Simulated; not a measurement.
**F started on a Hf site and Hf started in the widest void in orthorhombic Pca2_1 HfO2, 97 atoms, charge 0**

How does the host give way around this defect, and what happens to the levels at the gap? The levels of theory are PBEsol and HSE06.

Program: an electronic-structure code, PAW, plane waves. These are calculated values, not measurements.

## Step 1: The starting cell

97 atoms (32 Hf, 1 F, 64 O); a = 10.457 Å, b = 10.035 Å, c = 10.083 Å, α = 90.00°, β = 90.00°, γ = 90.00°. All atoms were shaken off their sites by about 0.02 Å along each axis; atoms next to an added one may be pushed further to make room. Defect site 1: (0.516, 0.634, 0.624). Defect site 2: (0.335, 0.600, 0.627). Starting moments add up to 1 μB.

The runs, in order: (2) PBEsol relaxation at the single k point (¼, ¼, ¼), on 1 × NVIDIA GB200 with 8 threads of Arm Neoverse-V2; (3) HSE06 single point at the single k point (¼, ¼, ¼), on 1 × NVIDIA GB200 with 8 threads of Arm Neoverse-V2.

## Step 2: Relaxing the atoms with PBEsol

Contents of in.yaml:

```yaml
crystal:
  lattice:
    - [10.456577, 0.000000, 0.000000]
    - [0.000000, 10.034553, 0.000000]
    - [0.000000, 0.000000, 10.083143]
  atoms:
    - { symbol: Hf, position: [0.018170, 0.134733, 0.123986] }
    - { symbol: Hf, position: [0.020619, 0.136779, 0.623089] }
    - { symbol: Hf, position: [0.016658, 0.634283, 0.124280] }
    - { symbol: Hf, position: [0.015717, 0.632882, 0.622348] }
    - { symbol: Hf, position: [0.513431, 0.136126, 0.125336] }
    - { symbol: Hf, position: [0.513498, 0.133434, 0.625636] }
    - { symbol: Hf, position: [0.520064, 0.636323, 0.126793] }
    - { symbol: Hf, position: [0.485332, 0.366177, 0.370783] }
    - { symbol: Hf, position: [0.481996, 0.367576, 0.875997] }
    - { symbol: Hf, position: [0.481772, 0.865063, 0.372982] }
    - { symbol: Hf, position: [0.486031, 0.867680, 0.874009] }
    - { symbol: Hf, position: [0.982037, 0.363867, 0.369237] }
    - { symbol: Hf, position: [0.982536, 0.363117, 0.874834] }
    - { symbol: Hf, position: [0.983715, 0.865378, 0.374545] }
    - { symbol: Hf, position: [0.982389, 0.865272, 0.872800] }
    - { symbol: Hf, position: [0.265349, 0.369240, 0.123594] }
    - { symbol: Hf, position: [0.265045, 0.368607, 0.624363], spin: 0.083 }
    - { symbol: Hf, position: [0.263988, 0.866484, 0.122601] }
    - { symbol: Hf, position: [0.265855, 0.863382, 0.623953] }
    - { symbol: Hf, position: [0.762157, 0.368575, 0.125484] }
    - { symbol: Hf, position: [0.765823, 0.367295, 0.625456] }
    - { symbol: Hf, position: [0.766451, 0.867734, 0.121854] }
    - { symbol: Hf, position: [0.771428, 0.865272, 0.622922] }
    - { symbol: Hf, position: [0.237227, 0.133816, 0.372395] }
    - { symbol: Hf, position: [0.231667, 0.134996, 0.876703] }
    - { symbol: Hf, position: [0.232636, 0.629622, 0.374290] }
    - { symbol: Hf, position: [0.233492, 0.634212, 0.870956] }
    - { symbol: Hf, position: [0.737096, 0.134571, 0.373712] }
    - { symbol: Hf, position: [0.733890, 0.135227, 0.873912] }
    - { symbol: Hf, position: [0.736189, 0.633811, 0.376262] }
    - { symbol: Hf, position: [0.734358, 0.636618, 0.872360] }
    - { symbol: Hf, position: [0.333296, 0.600595, 0.626555], spin: 0.083 }
    - { symbol: F, position: [0.516513, 0.634884, 0.623446], spin: 0.083 }
    - { symbol: O, position: [0.184796, 0.036422, 0.054521] }
    - { symbol: O, position: [0.181701, 0.036845, 0.552768] }
    - { symbol: O, position: [0.178779, 0.533362, 0.052284] }
    - { symbol: O, position: [0.185796, 0.536381, 0.555337], spin: 0.083 }
    - { symbol: O, position: [0.682252, 0.035394, 0.056393] }
    - { symbol: O, position: [0.684506, 0.038463, 0.554028] }
    - { symbol: O, position: [0.683740, 0.536828, 0.052342] }
    - { symbol: O, position: [0.682978, 0.535367, 0.555313], spin: 0.083 }
    - { symbol: O, position: [0.315788, 0.468284, 0.304571] }
    - { symbol: O, position: [0.318330, 0.463240, 0.806643], spin: 0.083 }
    - { symbol: O, position: [0.318268, 0.959017, 0.307878] }
    - { symbol: O, position: [0.317898, 0.962513, 0.802161] }
    - { symbol: O, position: [0.819205, 0.464008, 0.308979] }
    - { symbol: O, position: [0.816500, 0.463967, 0.808731] }
    - { symbol: O, position: [0.814520, 0.965678, 0.307161] }
    - { symbol: O, position: [0.814882, 0.967184, 0.805578] }
    - { symbol: O, position: [0.430865, 0.463672, 0.055845] }
    - { symbol: O, position: [0.434739, 0.465566, 0.556356], spin: 0.083 }
    - { symbol: O, position: [0.433878, 0.964297, 0.051109] }
    - { symbol: O, position: [0.434112, 0.966751, 0.554874] }
    - { symbol: O, position: [0.932328, 0.458765, 0.059239] }
    - { symbol: O, position: [0.934219, 0.465264, 0.555405] }
    - { symbol: O, position: [0.931726, 0.964110, 0.053899] }
    - { symbol: O, position: [0.937062, 0.960002, 0.554344] }
    - { symbol: O, position: [0.066229, 0.035771, 0.304821] }
    - { symbol: O, position: [0.069147, 0.036340, 0.802734] }
    - { symbol: O, position: [0.067185, 0.534702, 0.310561] }
    - { symbol: O, position: [0.065562, 0.538625, 0.804779] }
    - { symbol: O, position: [0.569890, 0.034504, 0.305557] }
    - { symbol: O, position: [0.565109, 0.035135, 0.804837] }
    - { symbol: O, position: [0.566944, 0.537973, 0.305798] }
    - { symbol: O, position: [0.568174, 0.538126, 0.805114], spin: 0.083 }
    - { symbol: O, position: [0.384261, 0.230158, 0.246167] }
    - { symbol: O, position: [0.383012, 0.232249, 0.750310] }
    - { symbol: O, position: [0.379154, 0.731091, 0.247915] }
    - { symbol: O, position: [0.383439, 0.733006, 0.748813], spin: 0.083 }
    - { symbol: O, position: [0.880529, 0.227103, 0.248353] }
    - { symbol: O, position: [0.884289, 0.230291, 0.749670] }
    - { symbol: O, position: [0.882667, 0.730019, 0.245153] }
    - { symbol: O, position: [0.883038, 0.729228, 0.748715] }
    - { symbol: O, position: [0.133682, 0.269124, 0.244705] }
    - { symbol: O, position: [0.135374, 0.270988, 0.749228] }
    - { symbol: O, position: [0.135080, 0.770122, 0.252074] }
    - { symbol: O, position: [0.133068, 0.771497, 0.750706] }
    - { symbol: O, position: [0.633472, 0.269723, 0.251821] }
    - { symbol: O, position: [0.630986, 0.271031, 0.745436] }
    - { symbol: O, position: [0.633903, 0.772187, 0.250187] }
    - { symbol: O, position: [0.637847, 0.771257, 0.749082], spin: 0.083 }
    - { symbol: O, position: [0.117431, 0.273427, 0.500766] }
    - { symbol: O, position: [0.116847, 0.271084, 0.003112] }
    - { symbol: O, position: [0.117021, 0.770261, 0.501641] }
    - { symbol: O, position: [0.116484, 0.769161, 0.002051] }
    - { symbol: O, position: [0.617042, 0.270183, 0.501606] }
    - { symbol: O, position: [0.618132, 0.272186, 0.002788] }
    - { symbol: O, position: [0.612701, 0.770205, 0.499726], spin: 0.083 }
    - { symbol: O, position: [0.619067, 0.767534, 0.002258] }
    - { symbol: O, position: [0.366840, 0.229345, 0.499648] }
    - { symbol: O, position: [0.367523, 0.228730, 0.999215] }
    - { symbol: O, position: [0.367924, 0.726118, 0.499000], spin: 0.083 }
    - { symbol: O, position: [0.366956, 0.731808, 0.997075] }
    - { symbol: O, position: [0.861184, 0.226856, 0.498096] }
    - { symbol: O, position: [0.863802, 0.228855, 0.999412] }
    - { symbol: O, position: [0.865464, 0.725087, 0.500223] }
    - { symbol: O, position: [0.864720, 0.731212, 0.000763] }
  symmetry: { detect: false }
kpoints:
  mp_grid: { grid: [1, 1, 1], shift: [0.25, 0.25, 0.25] }
hamiltonian:
  xc: pbesol
magnetization:
  spin_polarized: true
scf:
  occupations: { method: fermi_dirac, width: 0.01 }
relax:
  f_tol: 0.03
  max_steps: 80
  escape_saddle: false
  adjacent_minimum: "off"
output:
  forces: true
  eigenvalues: true
  populations: true
```

Run with:

```
$ dft run in.yaml --threads 8 --pin off --max-ram 118750MiB --runs-dir r --events-out ev --progress --plain --backend cuda --devices 0, --max-vram 170GiB
```

Log:

```text
Pseudopotentials: kind: paw
Functional definition: PBEsol
  exchange = pbesol_x
  correlation = pbesol_c
Crystal: 97 atoms, lattice volume = 1057.995 Å³
Basis set: ecut = 420 eV, 20751 PW (Γ), exchange–correlation on 144×144×144 points (8 copies of the dense FFT grid, shifted against one another)
Bands: 735, of which v1, the nominal top of the filled ones, is band 612 counted from 1 (611 counted from 0)
Symmetry: 1 space group operations
k-points: 1
Non-local potential: Hf, projectors of the file, l = 0: 3, l = 1: 2, l = 2: 2, l = 3: 3
Non-local potential: F, projectors of the file, l = 0: 2, l = 1: 2, l = 2: 1
Non-local potential: O, projectors of the file, l = 0: 2, l = 1: 2, l = 2: 1
PAW form: soft (Blöchl's): semilocal exchange-correlation on the pseudo side does not see the compensation charge
PAW frozen core: Hf, regenerated for the run's functional, and the local potential with it (the file was generated under x = pbe(κ = 0.804, μ = 0.2195149727645171), c = pbe(β = 0.06672455060314922))
PAW frozen core: F, regenerated for the run's functional, and the local potential with it (the file was generated under x = pbe(κ = 0.804, μ = 0.2195149727645171), c = pbe(β = 0.06672455060314922))
PAW frozen core: O, regenerated for the run's functional, and the local potential with it (the file was generated under x = pbe(κ = 0.804, μ = 0.2195149727645171), c = pbe(β = 0.06672455060314922))
PAW one-centre angular grid: Hf, 590 points (default); XC on 64 Gauss nodes
PAW one-centre angular grid: F, 110 points (default); XC on 64 Gauss nodes
PAW one-centre angular grid: O, 110 points (default); XC on 64 Gauss nodes
Initial density: superposition of atomic densities (chi_scale 0.1, normalization cell, long waves kept (reshape's long-wave potential 0.90 eV rms))
Starting moments: Σ|m| = 0.996 μB on 12 of 97 sites
Initial wavefunctions: pseudopotential atomic-orbital guess
Functional: x = pbesol(κ = 0.804, μ = 0.12345679012345678), c = pbesol(β = 0.046)
SCF iter   1: F=—  HF=-536085.950302 eV  |F-HF|=—  |Δ(HF+E_count)|=         —  Δρ=9.90e-2 (↑9.90e-2 ↓9.82e-2)  dr2=9.69e2  dr2_m=6.00e-2  M=0.793 μB ∫|m|=0.906 μB  β_m=0.30  ethr=3.10e-3  ⟨swp⟩=6.0  Hψ=4559  notcnv=0  defer=199
preconditioner: auto → Resta (q_TF=auto, 2.795 Å⁻¹)  ε∞=5.3  [insulator: Δε(μ)=0.029 eV  Ē_g=18.820 eV  σ=0.010 eV  W_gap=0.61  n_scr=400 (ndim 8)  ℏωp=38.9 eV  f_vac=0.000  D(μ)=52.38/eV (n_scr^D=468)  ε∞_Penn≈5.3]
spin=Collinear: Resta preconditioning applied to the charge; magnetization (m = ρ↑ − ρ↓) channel mixes plain (no charge-response kernel on spin).
[... 22 lines of SCF cycles left out ...]
SCF iter  18: F=—  HF=-535988.224234 eV  |F-HF|=—  |Δ(HF+E_count)|=   1.96e-5  Δρ=1.22e-4 (↑2.07e-5 ↓1.22e-4)  dr2=1.42e-4  dr2_m=3.15e-5  M=1.000 μB ∫|m|=1.119 μB  β_m=0.66  ethr=5.83e-8  ⟨swp⟩=2.0  Hψ=2134  notcnv=0  defer=238
SCF iter  19: F=-535988.224227 eV  HF=-535988.224229 eV  |F-HF|=1.57e-6  |Δ(HF+E_count)|=   5.69e-6  Δρ=1.03e-5 (↑8.12e-6 ↓1.03e-5)  dr2=3.05e-6  dr2_m=1.26e-7  M=1.000 μB ∫|m|=1.119 μB  ethr=1.84e-9  ⟨swp⟩=10.0  Hψ=7486  notcnv=0
SCF 1 converged in 19 iterations: F = -535988.224227 eV  dr2 = 3.05e-6
relax step   1: F+E_penalty+E_count = -535988.22422716 eV  Δ(F+E_penalty+E_count) = +0.000e0 eV  max|allowed force component| = 1.177e1 eV/Å  Δτ_max = 0.0000 Å  (19 SCF iters, dr2 threshold 2.25e-5 eV, accepted)
[... 1 line left out ...]
relax step   2: F+E_penalty+E_count = -535996.38861843 eV  Δ(F+E_penalty+E_count) = -8.164e0 eV  max|allowed force component| = 4.737e0 eV/Å  Δτ_max = 0.1948 Å  (13 SCF iters, dr2 threshold 1.00e-4 eV, accepted)
[... 2 lines left out ...]
relax step   8: F+E_penalty+E_count = -536001.54045807 eV  Δ(F+E_penalty+E_count) = -1.992e-1 eV  max|allowed force component| = 5.608e-1 eV/Å  Δτ_max = 0.1952 Å  (10 SCF iters, dr2 threshold 1.00e-4 eV, accepted)
[... 4 lines left out ...]
[... 8 lines left out ...]
Free energy (F): -536004.721120 eV
Harris-Foulkes:  -536004.721120 eV  (|F-HF|=3.86e-8)
Internal energy: -536004.721120 eV  (E = F + TS)
E sigma→0 (E₀):  -536004.721120 eV
Fermi energy:    15.482961 eV
--- Per-component energies (eV) ---
  E_band       = 1243.433051
  E_kinetic    = 24915.900802
  E_local      = -187235.795837  (includes V_loc(G=0)·N_el)
  E_nonlocal   = -36420.834421
  E_hartree    = 85731.308997
  E_xc         = -14276.404600
  E_vxc        = -14610.718234  (∫ρ·V_xc dr)
  E_paw        = -227770.145274  (= ΣΔE_a)
  E_vpaw       = 43132.098880  (= ΣTr[D̂ρ^β])
  E_aug_tail   = 0.159953  (compensation charges beyond the density's cutoff)
  E_ewald      = -180991.246538
  E_core_change = 42.335799  (= ΣΔE_core)
  E_smearing   = -0.000000  (= −TS)
  E_closure    = -0.000000  (closes the sum)
  Σ components = -536004.721120   (vs F -536004.721120, Δ=0.00e0)
--- Forces (eV/Å), atoms counted from 1 ---
  atom   1  Hf    -0.00199962     0.00158777     0.00004204
  atom   2  Hf    -0.00539708     0.00067130    -0.00135468
[... 1 atom left out ...]
  atom   4  Hf    -0.00929092    -0.00038760     0.00286249
[... 18 atoms left out ...]
  atom  23  Hf     0.00058722    -0.00922081    -0.00060482
[... 6 atoms left out ...]
  atom  30  Hf    -0.00361939     0.00243124     0.00815333
  atom  31  Hf     0.00292287     0.00418289    -0.01631860
  atom  32  Hf     0.00365707     0.00163998    -0.00000056
  atom  33  F     -0.00386185    -0.00118411    -0.00525441
[... 3 atoms left out ...]
  atom  37  O      0.00067930    -0.00064317    -0.00029323
[... 3 atoms left out ...]
  atom  41  O     -0.00884754    -0.00093991     0.00445789
[... 1 atom left out ...]
  atom  43  O     -0.00020025    -0.00011989     0.00084356
[... 3 atoms left out ...]
  atom  47  O      0.00094184    -0.00525082     0.00872901
[... 3 atoms left out ...]
  atom  51  O      0.00464547    -0.00165810    -0.00014654
[... 3 atoms left out ...]
  atom  55  O     -0.00088219    -0.00788210    -0.00522678
[... 9 atoms left out ...]
  atom  65  O     -0.00548046    -0.00727640     0.00498661
[... 3 atoms left out ...]
  atom  69  O      0.00409737     0.00007491    -0.00355435
[... 18 atoms left out ...]
  atom  88  O     -0.00579939     0.00279241    -0.00474960
[... 3 atoms left out ...]
  atom  92  O      0.00354231    -0.00171621    -0.00066198
[... 5 atoms left out ...]
  max |Σ_I F_I| component: 9.24e-5 eV/Å
--- Band table (eV) ---
[... 2 lines left out ...]
--- Relaxed structure (24 steps of the walk, 24 accepted, 0 SCFs on fresh bases) ---
  F+E_penalty+E_count = -536004.72112005 eV   max|allowed force component| = 1.632e-2 eV/Å
  atoms:
    - { symbol: Hf, position: [0.013562327221642126, 0.13478993530499206, 0.12571429840399734] }
    - { symbol: Hf, position: [0.01256308613872735, 0.13281887430713435, 0.623431384532065] }
[... 29 atoms left out ...]
    - { symbol: Hf, position: [0.5029837496867527, 0.6427435068143564, 0.6368299291369721] }
    - { symbol: F, position: [0.699896965723259, 0.5713245417716006, 0.6525409320423199] }
[... 3 atoms left out ...]
    - { symbol: O, position: [0.182979939885271, 0.5373143525694613, 0.5569173397282212] }
[... 5 atoms left out ...]
    - { symbol: O, position: [0.31010067676833886, 0.4664498972967987, 0.8040828925795338] }
[... 7 atoms left out ...]
    - { symbol: O, position: [0.4461347028090629, 0.465865987635327, 0.5643210121950961] }
[... 13 atoms left out ...]
    - { symbol: O, position: [0.5472694385721454, 0.5492170687180287, 0.8271200950587486] }
[... 3 atoms left out ...]
    - { symbol: O, position: [0.37285331812975914, 0.7352303980268974, 0.7521292639905576] }
[... 18 atoms left out ...]
    - { symbol: O, position: [0.6113770882292204, 0.7521535984449612, 0.49773744083265165] }
[... 3 atoms left out ...]
    - { symbol: O, position: [0.360934964214733, 0.7300362458579753, 0.5014845608275428] }
[... 5 atoms left out; the next input holds them all, rounded ...]
--- Löwdin populations: 97 sites ---
  site symbol       q [e]    m [muB]
     0     Hf     24.6182    -0.0003
     1     Hf     24.6158    -0.0002
[... 29 atoms left out ...]
    31     Hf     24.6126    -0.0020
    32      F      7.3863     0.0177
[... 3 atoms left out ...]
    36      O      6.6489     0.0013
[... 5 atoms left out ...]
    42      O      6.6444     0.0017
[... 7 atoms left out ...]
    50      O      6.6498     0.0227
[... 13 atoms left out ...]
    64      O      6.6445     0.0012
[... 3 atoms left out ...]
    68      O      6.6104    -0.0000
[... 18 atoms left out ...]
    87      O      6.6493     0.0034
[... 3 atoms left out ...]
    91      O      6.6404     0.0013
[... 5 atoms left out ...]
  spilling = 0.002538 (of n_electrons = 1223.000000)
```

Wall time 38 s (1 × NVIDIA GB200 with 8 threads of Arm Neoverse-V2, shared host); peak host memory 2.3 GiB.

Recorded steps of the relaxation:

```
accepted step  energy change (eV)  largest force component (eV/Å)  SCF cycles
            1               0.000                          11.772          19
            2              -8.164                           4.737          13
            3             -11.102                           2.249          12
            4             -12.060                           1.022          10
            5             -12.581                           0.682           8
            6             -12.905                           0.433           8
            7             -13.117                           0.502           8
            8             -13.316                           0.561          10
            9             -13.523                           0.454           9
           10             -13.813                           0.423          12
           11             -14.133                           1.018          11
           12             -14.410                           1.004           8
           13             -14.851                           0.708           7
           14             -15.246                           0.486           7
           15             -15.514                           0.601           6
           16             -15.898                           0.569           7
           17             -16.198                           0.951           7
           18             -16.397                           0.717           7
           19             -16.464                           0.291           7
           20             -16.485                           0.167           6
           21             -16.494                           0.075           6
           22             -16.495                           0.074           7
           23             -16.497                           0.016           6
           24             -16.497                           0.016           3
```

Largest shifts, less the median shift:

```
atom  shift (Å)      dx      dy      dz
 F33      2.085   1.960  -0.650   0.288
Hf32      1.866   1.817   0.411   0.098
 O41      1.264   0.126  -0.752  -1.007
 O65      0.296  -0.176   0.100   0.216
 O86      0.229  -0.054  -0.222   0.018
 Hf8      0.207   0.164   0.085   0.093
 O64      0.205  -0.065   0.058  -0.186
 O88      0.197   0.029  -0.193  -0.026
```

Distances from the placed atom F33:

```
atom  before (Å)  after (Å)  own shift (Å)
Hf32       1.947      2.186          1.827
Hf21       3.743      2.191          0.036
 O41       2.121      2.269          1.249
Hf31       3.389      2.301          0.083
 O47       4.034      2.372          0.166
 O65       2.142      2.386          0.331
 O81       2.255      2.474          0.204
 O88       2.100      2.566          0.183
```

Spacing of the frontier levels at the single k point (¼, ¼, ¼): 0.99 eV (14.987 to 15.975 eV). This point lies off Γ, so the spacing can exceed the gap by much.

Largest Löwdin moments: O41 +0.49, O46 +0.41, O54 +0.04, Hf30 -0.03, O51 +0.02, O60 +0.02.

(Part 1 of 2 ends here.)
